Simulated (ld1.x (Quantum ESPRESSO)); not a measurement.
# Gallium: generating and testing a PAW potential

Task: generate the file, and judge it by its errors in other configurations, its logarithmic derivatives, its ghosts and its cutoff.

Method: ld1.x (Quantum ESPRESSO) 7.5, PBE, scalar-relativistic.

## 1. Starting point

The settings as typed:

```
element                 : gallium (Ga, Z = 31)
type                    : PAW
frozen core             : [Ar]
valence charge          : 13
reference configuration : 3d10 4s2 4p1
partial waves           : 4s (bound): rcut 1.35, rcutus 1.70 bohr; 4s channel at 3.65 Ry: rcut 1.35, rcutus 1.70 bohr; 4p (bound): rcut 2.40, rcutus 2.60 bohr; 4p channel at 2 Ry: rcut 2.40, rcutus 2.60 bohr; 3d (bound): rcut 1.20, rcutus 1.30 bohr; 3d channel at 3.15 Ry: rcut 1.20, rcutus 1.30 bohr; 4f channel at 0.05 Ry: rcut 1.95, rcutus 2.70 bohr; 4f channel at 2.55 Ry: rcut 1.95, rcutus 2.70 bohr
local potential         : all-electron potential smoothed inside 1.30 bohr (lloc = -1)
core correction         : Bessel-smoothed model core, default radius (core density twice the valence density)
augmentation charge     : BESSEL, radius 1.00 bohr
```

## 2. Generating the potential

Input file Ga.in:

```
 &input
   title='Ga', zed=31., rel=1, dft='PBE', iswitch=3,
   config='[Ar] 3d10 4s2 4p1 4f-2',
   nld=4, rlderiv=2.95, eminld=-3.0, emaxld=5.0, deld=0.02
 /
 &inputp
   pseudotype=3, lpaw=.true., tm=.true., lloc=-1, rcloc=1.30,
   nlcc=.true., new_core_ps=.true.,
   which_augfun='BESSEL', rmatch_augfun=1.00,
   file_pseudopw='Ga.UPF', file_wfcaegen='ae.wfc', file_wfcncgen='nc.wfc', file_beta='beta', file_chi='chi', file_wfcusgen='us.wfc'
 /
8
4S  1  0   2.00   0.00  1.35  1.70  0.0
4S  1  0   0.00   3.65  1.35  1.70  0.0
4P  2  1   1.00   0.00  2.40  2.60  0.0
4P  2  1   0.00   2.00  2.40  2.60  0.0
3D  3  2  10.00   0.00  1.20  1.30  0.0
3D  3  2   0.00   3.15  1.20  1.30  0.0
4F  4  3  -2.00   0.05  1.95  2.70  0.0
4F  4  3  -2.00   2.55  1.95  2.70  0.0
 &test
   configts(1)='3d10 4s2 4p1'
 /
```

The run is started by

```sh
$ ld1.x < Ga.in > Ga.out
```

Output in Ga.out (without the banner and most projector matrices):

```text
     Program LD1 v.7.5
     --------------------------- All-electron run ----------------------------

     Ga
     scalar relativistic calculation

     atomic number is 31.00
     dft =PBE   lsd =0 sic =0 latt =0  beta=0.20 tr2=1.0E-14
     Exchange-correlation= PBE
                           (   1   4   3   4   0   0   0)
     mesh =1205 r(mesh) = 101.09016 a.u. xmin = -7.00 dx = 0.01250
     1 Ry =  13.60569312 eV, c = 137.03599908

     n l     nl                  e(Ry)          e(Ha)          e(eV)
     1 0     1S 1( 2.00)      -751.8885      -375.9443    -10229.9645
     2 0     2S 1( 2.00)       -92.7792       -46.3896     -1262.3250
     2 1     2P 1( 6.00)       -80.7630       -40.3815     -1098.8366
     3 0     3S 1( 2.00)       -10.8870        -5.4435      -148.1258
     3 1     3P 1( 6.00)        -7.2660        -3.6330       -98.8592
     3 2     3D 1(10.00)        -1.4078        -0.7039       -19.1544
     4 0     4S 1( 2.00)        -0.6577        -0.3288        -8.9483
     4 1     4P 1( 1.00)        -0.1896        -0.0948        -2.5791

     final scf error:  1.8E-15 reached in  28 iterations

     Etot =   -3887.879138 Ry,   -1943.939569 Ha,  -52897.290452 eV

     Ekin =    3953.977613 Ry,    1976.988806 Ha,   53796.606017 eV
     Encl =   -9369.232565 Ry,   -4684.616282 Ha, -127474.903073 eV
     Eh   =    1678.315257 Ry,     839.157629 Ha,   22834.642352 eV
     Exc  =    -150.939443 Ry,     -75.469722 Ha,   -2053.635748 eV

     normalization and overlap integrals

     s(1S/1S) =  1.000000  <r> =   0.0486  <r2> =    0.0032  r(max) =   0.0319
     s(2S/2S) =  1.000000  <r> =   0.2178  <r2> =    0.0560  r(max) =   0.1833
     s(2P/2P) =  1.000000  <r> =   0.1907  <r2> =    0.0446  r(max) =   0.1464
     s(3S/3S) =  1.000000  <r> =   0.6518  <r2> =    0.4906  r(max) =   0.5647
     s(3P/3P) =  1.000000  <r> =   0.6791  <r2> =    0.5442  r(max) =   0.5647
     s(3D/3D) =  1.000000  <r> =   0.8106  <r2> =    0.8629  r(max) =   0.5305
     s(4S/4S) =  1.000000  <r> =   2.3423  <r2> =    6.3902  r(max) =   1.8984
     s(4P/4P) =  1.000000  <r> =   3.4262  <r2> =   14.2371  r(max) =   2.5307

     ------------------------ End of All-electron run ------------------------

     --------------------- Generating PAW atomic setup --------------------

      Generating local potential from pseudized AE potential:
      Matching radius rcloc =   1.3000

      Local pseudo, rcloc= 1.305 Estimated cut-off energy=    14.52 Ry

      Computing core charge for nlcc:

       r > 0.31 : true rho core
      Core charge pseudized with two Bessel functions
      Integrated core pseudo-charge :  14.62
      Wfc-us  4S rcutus= 1.718  Estimated cut-off energy=    14.58 Ry
      Wfc-us  4S rcutus= 1.718  Estimated cut-off energy=    22.63 Ry
      Wfc-us  4P rcutus= 2.627  Estimated cut-off energy=    10.89 Ry
      Wfc-us  4P rcutus= 2.627  Estimated cut-off energy=    19.90 Ry
      Wfc-us  3D rcutus= 1.305  Estimated cut-off energy=    69.03 Ry
      Wfc-us  3D rcutus= 1.305  Estimated cut-off energy=   127.52 Ry
      Wfc-us  4F rcutus= 2.694  Estimated cut-off energy=    19.03 Ry
      Wfc-us  4F rcutus= 2.694  Estimated cut-off energy=    21.72 Ry

     Required augmentation: BESSEL   radius:    1.000000
     Suggested rho cutoff for augmentation: 153.52 Ry

     Estimated PAW energy = -277.714470 Ryd

     The PAW screened D coefficients
     0.91595     1.29787     0.00000     0.00000     0.00000     0.00000
     0.00000     0.00000
     1.29787     1.88740     0.00000     0.00000     0.00000     0.00000
     0.00000     0.00000
     0.00000     0.00000     0.30829     0.46968     0.00000     0.00000
     0.00000     0.00000
     0.00000     0.00000     0.46968     0.73898     0.00000     0.00000
     0.00000     0.00000
     0.00000     0.00000     0.00000     0.00000    -2.96360    -2.97734
     0.00000     0.00000
     0.00000     0.00000     0.00000     0.00000    -2.97734   -15.57687
     0.00000     0.00000
     0.00000     0.00000     0.00000     0.00000     0.00000     0.00000
    -0.00118    -0.00683
     0.00000     0.00000     0.00000     0.00000     0.00000     0.00000
    -0.00683     0.01193

     The PAW descreened D coefficients (US)
     0.06137     0.01820     0.00000     0.00000     0.00000     0.00000
     0.00000     0.00000
     0.01820     0.00071     0.00000     0.00000     0.00000     0.00000
     0.00000     0.00000
     0.00000     0.00000    -0.76574    -1.06841     0.00000     0.00000
     0.00000     0.00000
     0.00000     0.00000    -1.06841    -1.63859     0.00000     0.00000
     0.00000     0.00000
     0.00000     0.00000     0.00000     0.00000     4.21122    -4.07685
     0.00000     0.00000
     0.00000     0.00000     0.00000     0.00000    -4.07685   -24.45545
     0.00000     0.00000
     0.00000     0.00000     0.00000     0.00000     0.00000     0.00000
    -0.08440    -0.02150
     0.00000     0.00000     0.00000     0.00000     0.00000     0.00000
    -0.02150     0.18456

     ------------------- End of pseudopotential generation -------------------

     [... the all-electron block is printed once more ...]


     Computing logarithmic derivative in   2.95880
     Computing logarithmic derivative in   2.95880
     Computing the partial wave expansion
     R is outside the sphere for l=    0 j= 0.00
     R is outside the sphere for l=    0 j= 0.00
     R is outside the sphere for l=    1 j= 0.00
     R is outside the sphere for l=    1 j= 0.00
     R is outside the sphere for l=    2 j= 0.00
     R is outside the sphere for l=    2 j= 0.00
     R is outside the sphere for l=    3 j= 0.00
     R is outside the sphere for l=    3 j= 0.00

     ---------------------- Testing the pseudopotential ----------------------

     Ga
     scalar relativistic calculation

     atomic number is 31.00   valence charge is 13.00
     dft = SLA  PW   PBX  PBC   lsd =0 sic =0 latt =0  beta=0.20 tr2=1.0E-14
     mesh =1205 r(mesh) = 101.09016 xmin = -7.00 dx = 0.01250

     n l     nl             e AE (Ry)        e PS (Ry)    De AE-PS (Ry)
     3 2     3D   1(10.00)       -1.40782       -1.40784        0.00001
     1 0     4S   1( 2.00)       -0.65769       -0.65769        0.00000
     2 1     4P   1( 1.00)       -0.18956       -0.18956        0.00000

     eps = 7.3E-15  iter =  5

     Etot =   -3887.879138 Ry,   -1943.939569 Ha,  -52897.290452 eV
     Etotps =  -277.714514 Ry,    -138.857257 Ha,   -3778.498457 eV

     Ekin =     268.603122 Ry,     134.301561 Ha,    3654.531651 eV
     Encl =    -540.891471 Ry,    -270.445735 Ha,   -7359.203365 eV
     Ehrt =     145.513256 Ry,      72.756628 Ha,    1979.808703 eV
     Ecxc =    -150.939421 Ry,     -75.469711 Ha,   -2053.635446 eV
     (Ecc =     -60.097602 Ry,     -30.048801 Ha,    -817.669529 eV)

     ---------------------- End of pseudopotential test ----------------------
```

Run time: 2.1 s. Hardware: 1 thread, shared host. This counts the later configuration tests of the new file too.

All-electron and pseudo partial waves u(r) = r·R(r), from the program's wave files:

| r (bohr) | 3d AE | 3d PS | 4p AE | 4p PS |
| --- | --- | --- | --- | --- |
| 0.135 | 0.2622 | 0.0113 | 0.1163 | 0.0061 |
| 0.270 | 0.7462 | 0.0822 | -0.0517 | 0.0240 |
| 0.405 | 1.0270 | 0.2349 | -0.1850 | 0.0527 |
| 0.540 | 1.0967 | 0.4398 | -0.2007 | 0.0907 |
| 0.675 | 1.0450 | 0.6324 | -0.1393 | 0.1358 |
| 0.810 | 0.9424 | 0.7505 | -0.0445 | 0.1858 |
| 0.945 | 0.8263 | 0.7681 | 0.0579 | 0.2383 |
| 1.080 | 0.7137 | 0.7060 | 0.1551 | 0.2908 |
| 1.215 | 0.6114 | 0.6114 | 0.2418 | 0.3412 |
| 1.350 | 0.5213 | 0.5213 | 0.3163 | 0.3878 |
| 1.485 | 0.4435 | 0.4435 | 0.3785 | 0.4293 |
| 1.620 | 0.3768 | 0.3768 | 0.4295 | 0.4648 |
| 1.755 | 0.3200 | 0.3200 | 0.4702 | 0.4941 |
| 1.890 | 0.2717 | 0.2717 | 0.5019 | 0.5172 |
| 2.025 | 0.2307 | 0.2307 | 0.5257 | 0.5347 |
| 2.160 | 0.1960 | 0.1960 | 0.5424 | 0.5470 |
| 2.295 | 0.1664 | 0.1664 | 0.5532 | 0.5551 |
| 2.430 | 0.1413 | 0.1413 | 0.5589 | 0.5593 |
| 2.565 | 0.1200 | 0.1200 | 0.5601 | 0.5601 |
| 2.700 | 0.1020 | 0.1020 | 0.5577 | 0.5577 |
| 2.835 | 0.0866 | 0.0866 | 0.5521 | 0.5521 |
| 2.970 | 0.0736 | 0.0736 | 0.5440 | 0.5440 |
| 3.105 | 0.0625 | 0.0625 | 0.5338 | 0.5338 |
| 3.240 | 0.0531 | 0.0531 | 0.5219 | 0.5219 |
| 3.375 | 0.0451 | 0.0451 | 0.5088 | 0.5088 |
| 3.510 | 0.0383 | 0.0383 | 0.4946 | 0.4946 |

## 3. Transferability test

Input file Ga.test.in:

```
 &input
   title='Ga', zed=31., rel=1, dft='PBE', iswitch=2,
   config='[Ar] 3d10 4s2 4p1 4f-2'
 /
 &test
   file_pseudo='Ga.UPF', nconf=8,
   configts(1)='3d10 4s2 4p1',
   configts(2)='3d10 4s2 4p0',
   configts(3)='3d10 4s1 4p0',
   configts(4)='3d10 4s0 4p0',
   configts(5)='3d9 4s2 4p2',
   configts(6)='3d10 4s1 4p1',
   configts(7)='3d10 4s2 4p0.5',
   configts(8)='3d9 4s0 4p0'
 /
```

The run is started by

```sh
$ ld1.x < Ga.test.in > Ga.test.out
```

Ga.test.out, the pseudopotential blocks, each with the warnings that came before it:

```text
     ---------------------- Testing the pseudopotential ----------------------

     Ga
     scalar relativistic calculation

     atomic number is 31.00   valence charge is 13.00
     dft =SLA  PW   PBX  PBC   lsd =0 sic =0 latt =0  beta=0.20 tr2=1.0E-14
     mesh =1205 r(mesh) = 101.09016 xmin = -7.00 dx = 0.01250

     n l     nl             e AE (Ry)        e PS (Ry)    De AE-PS (Ry)
     3 2     3D   1(10.00)       -1.40782       -1.40784        0.00001
     1 0     4S   1( 2.00)       -0.65769       -0.65769        0.00000
     2 1     4P   1( 1.00)       -0.18956       -0.18956        0.00000

     eps = 7.3E-15  iter =  5

     Etot =   -3887.879138 Ry,   -1943.939569 Ha,  -52897.290452 eV
     Etotps =  -277.714514 Ry,    -138.857257 Ha,   -3778.498457 eV

     Ekin =     268.603122 Ry,     134.301561 Ha,    3654.531651 eV
     Encl =    -540.891471 Ry,    -270.445735 Ha,   -7359.203365 eV
     Ehrt =     145.513256 Ry,      72.756628 Ha,    1979.808703 eV
     Ecxc =    -150.939421 Ry,     -75.469711 Ha,   -2053.635446 eV
     (Ecc =     -60.097602 Ry,     -30.048801 Ha,    -817.669529 eV)

     ---------------------- End of pseudopotential test ----------------------

     ---------------------- Testing the pseudopotential ----------------------

     Ga
     [...]
     n l     nl             e AE (Ry)        e PS (Ry)    De AE-PS (Ry)
     3 2     3D   1(10.00)       -2.01549       -2.01565        0.00016
     1 0     4S   1( 2.00)       -1.20034       -1.20017       -0.00017
     2 1     4P   1( 0.00)       -0.66647       -0.66619       -0.00028

     eps = 4.4E-15  iter = 10

     Etot =   -3887.461073 Ry,   -1943.730537 Ha,  -52891.602393 eV
     Etotps =  -277.296491 Ry,    -138.648245 Ha,   -3772.810959 eV
     dEtot_ae =       0.418065 Ry
     dEtot_ps =       0.418023 Ry,   Delta E=       0.000041 Ry

     [...]
     ---------------------- End of pseudopotential test ----------------------

     ---------------------- Testing the pseudopotential ----------------------

     Ga
     [...]
     n l     nl             e AE (Ry)        e PS (Ry)    De AE-PS (Ry)
     3 2     3D   1(10.00)       -2.89274       -2.89307        0.00034
     1 0     4S   1( 1.00)       -1.91606       -1.91606       -0.00000
     2 1     4P   1( 0.00)       -1.30377       -1.30299       -0.00078

     eps = 5.1E-16  iter =  9

     Etot =   -3885.908206 Ry,   -1942.954103 Ha,  -52870.474558 eV
     Etotps =  -275.743571 Ry,    -137.871786 Ha,   -3751.682410 eV
     dEtot_ae =       1.970932 Ry
     dEtot_ps =       1.970943 Ry,   Delta E=      -0.000011 Ry

     [...]
     ---------------------- End of pseudopotential test ----------------------

     ---------------------- Testing the pseudopotential ----------------------

     Ga
     [...]
     n l     nl             e AE (Ry)        e PS (Ry)    De AE-PS (Ry)
     3 2     3D   1(10.00)       -3.85756       -3.85956        0.00199
     1 0     4S   1( 0.00)       -2.68834       -2.68890        0.00057
     2 1     4P   1( 0.00)       -1.99942       -1.99824       -0.00118

     eps = 5.6E-16  iter =  7

     Etot =   -3883.609747 Ry,   -1941.804873 Ha,  -52839.202424 eV
     Etotps =  -273.444634 Ry,    -136.722317 Ha,   -3720.403774 eV
     dEtot_ae =       4.269391 Ry
     dEtot_ps =       4.269880 Ry,   Delta E=      -0.000489 Ry

     [...]
     ---------------------- End of pseudopotential test ----------------------

     Warning: n=3, l=2 expected 0 nodes, found 1
     ---------------------- Testing the pseudopotential ----------------------

     Ga
     [...]
     n l     nl             e AE (Ry)        e PS (Ry)    De AE-PS (Ry)
     3 2     3D   1( 9.00)       -2.06260       -2.07989        0.01729  !
     1 0     4S   1( 2.00)       -0.83426       -0.83355       -0.00071
     2 1     4P   1( 2.00)       -0.28571       -0.28693        0.00122

     eps = 9.1E-15  iter = 14

     Etot =   -3886.386008 Ry,   -1943.193004 Ha,  -52876.975387 eV
     Etotps =  -276.211997 Ry,    -138.105999 Ha,   -3758.055671 eV
     dEtot_ae =       1.493130 Ry
     dEtot_ps =       1.502517 Ry,   Delta E=      -0.009387 Ry

     [...]
     ---------------------- End of pseudopotential test ----------------------

     ---------------------- Testing the pseudopotential ----------------------

     Ga
     [...]
     n l     nl             e AE (Ry)        e PS (Ry)    De AE-PS (Ry)
     3 2     3D   1(10.00)       -2.14975       -2.14951       -0.00023
     1 0     4S   1( 1.00)       -1.28054       -1.28075        0.00021
     2 1     4P   1( 1.00)       -0.73071       -0.73067       -0.00004

     eps = 4.1E-15  iter = 13

     Etot =   -3886.919219 Ry,   -1943.459609 Ha,  -52884.230082 eV
     Etotps =  -276.754406 Ry,    -138.377203 Ha,   -3765.435516 eV
     dEtot_ae =       0.959920 Ry
     dEtot_ps =       0.960108 Ry,   Delta E=      -0.000189 Ry

     [...]
     ---------------------- End of pseudopotential test ----------------------

     ---------------------- Testing the pseudopotential ----------------------

     Ga
     [...]
     n l     nl             e AE (Ry)        e PS (Ry)    De AE-PS (Ry)
     3 2     3D   1(10.00)       -1.68964       -1.68975        0.00010
     1 0     4S   1( 2.00)       -0.91338       -0.91334       -0.00004
     2 1     4P   1( 0.50)       -0.41320       -0.41313       -0.00007

     eps = 9.4E-15  iter =  9

     Etot =   -3887.729917 Ry,   -1943.864958 Ha,  -52895.260192 eV
     Etotps =  -277.565292 Ry,    -138.782646 Ha,   -3776.468190 eV
     dEtot_ae =       0.149221 Ry
     dEtot_ps =       0.149222 Ry,   Delta E=      -0.000000 Ry

     [...]
     ---------------------- End of pseudopotential test ----------------------

     BEWARE! Errors in PS-KS equations
     Warning: n=1, l=0 expected 0 nodes, found 3
     Warning: n=2, l=1 expected 0 nodes, found 3
     ---------------------- Testing the pseudopotential ----------------------

     Ga
     [...]
     n l     nl             e AE (Ry)        e PS (Ry)    De AE-PS (Ry)
     3 2     3D   1( 9.00)       -5.56487       -5.56487        0.00000
     1 0     4S   1( 0.00)       -3.74360       -3.74360        0.00000
     2 1     4P   1( 0.00)       -2.94776       -2.94776        0.00000

     eps = 7.4E-30  iter =  3

     Etot =   -3878.914899 Ry,   -1939.457449 Ha,  -52775.325765 eV
     Etotps =  -169.855175 Ry,     -84.927588 Ha,   -2310.997392 eV
     dEtot_ae =       8.964239 Ry
     dEtot_ps =     107.859339 Ry,   Delta E=     -98.895100 Ry

     [...]
     ---------------------- End of pseudopotential test ----------------------
```

1 test gave no usable energy difference (3d9 4s0 4p0).

Excitation and ionisation energies from 3d10 4s2 4p1, with the error of the potential. A star marks tests that logged a warning.

```csv
valence configuration,charge,ΔE all-electron (eV),error AE − PS (meV)
3d10 4s2 4p0,+1,5.688,+0.6
3d10 4s1 4p0,+2,26.816,-0.1
3d10 4s0 4p0,+3,58.088,-6.7
3d9 4s2 4p2 *,0,20.315,-128
3d10 4s1 4p1,+1,13.060,-2.6
3d10 4s2 4p0.5,+0.5,2.030,0.0
```

## 4. Logarithmic derivatives

Taken from the files of the generation run. The phase is arctan(r·u′/u) with u = r·R, unwrapped, with energies in Ry. A pole is an energy at which the radial function vanishes at the test radius. The pseudo phase is shifted by a multiple of π to meet the all-electron one at the reference energy. Levels narrower than the energy grid can be missing from the poles. Left out: f, where the overlap operator is not positive , so their phases aren't trusted. The last column is the largest difference on the grid between −1 and +1 Ry.

```tsv
channel	radius (bohr)	reference (Ry)	poles AE	poles PS	window around the reference with phases within 0.05 rad (Ry)	largest difference near zero (rad)
s	2.96	-0.66	-0.03	-0.03	the whole range	0.000
p	2.96	-0.19	0.91	0.91	below 3.2	0.000
d	2.96	-1.41	-1.39, 2.58	-1.39, 2.58	the whole range	0.000
```

Phases (rad) along the scan:

| E (Ry) | p AE | p PS | s AE | s PS |
| --- | --- | --- | --- | --- |
| -3.00 | 1.359 | 1.359 | 1.343 | 1.343 |
| -2.52 | 1.335 | 1.335 | 1.310 | 1.310 |
| -2.04 | 1.300 | 1.300 | 1.256 | 1.256 |
| -1.56 | 1.245 | 1.244 | 1.143 | 1.143 |
| -1.08 | 1.136 | 1.136 | 0.709 | 0.709 |
| -0.60 | 0.817 | 0.817 | -1.108 | -1.108 |
| -0.12 | -0.594 | -0.594 | -1.537 | -1.537 |
| 0.36 | -1.362 | -1.362 | -1.672 | -1.672 |
| 0.84 | -1.554 | -1.554 | -1.770 | -1.770 |
| 1.32 | -1.656 | -1.656 | -1.894 | -1.895 |
| 1.80 | -1.744 | -1.744 | -2.145 | -2.146 |
| 2.28 | -1.861 | -1.861 | -2.961 | -2.965 |
| 2.76 | -2.103 | -2.107 | -4.065 | -4.066 |
| 3.24 | -2.954 | -3.003 | -4.408 | -4.408 |
| 3.72 | -4.100 | -4.144 | -4.540 | -4.540 |
| 4.20 | -4.423 | -4.452 | -4.612 | -4.610 |
| 4.68 | -4.547 | -4.573 | -4.659 | -4.658 |

## 5. Plane-wave convergence, by spherical Bessel functions

A separate test, outside the generator: the pseudo-atom's Hamiltonian at the reference potential is diagonalised in spherical Bessel functions j_l(qr) that vanish at 20 bohr, with q² up to the cutoff.

No cutoffs are read. The overlap operator is not positive in f (lowest eigenvalue -0.251), so the test is not defined there. The ghost test is not conclusive.

## 6. What came out

| quantity | value |
| --- | --- |
| cutoffs | not determined |
| bound ghosts | not determined |
| largest test error (AE − PS) | -128 meV, for 3d9 4s2 4p2 (one of 2 tests with a warning) (1 test unsolved) |
| largest phase difference near zero energy, channels read | 0.000 rad |
| lowest eigenvalue of the overlap (Bessel basis) | -0.251 (f) |

The overlap operator is not positive definite in f, so a plane-wave run would break down once the basis is large enough. The worst unpolarised test, 3d9 4s2 4p2, is off by 128 meV on 20.3 eV; by total energies transferability rates as poor. Of the tests 1 gave no usable energy difference, which is a warning in itself. No cutoffs are read. Ghosts could not be judged. Near zero energy the phases of the channels with partial waves that could be evaluated agree within 0.001 rad. These are tests on the free atom; a crystal test is still owed.
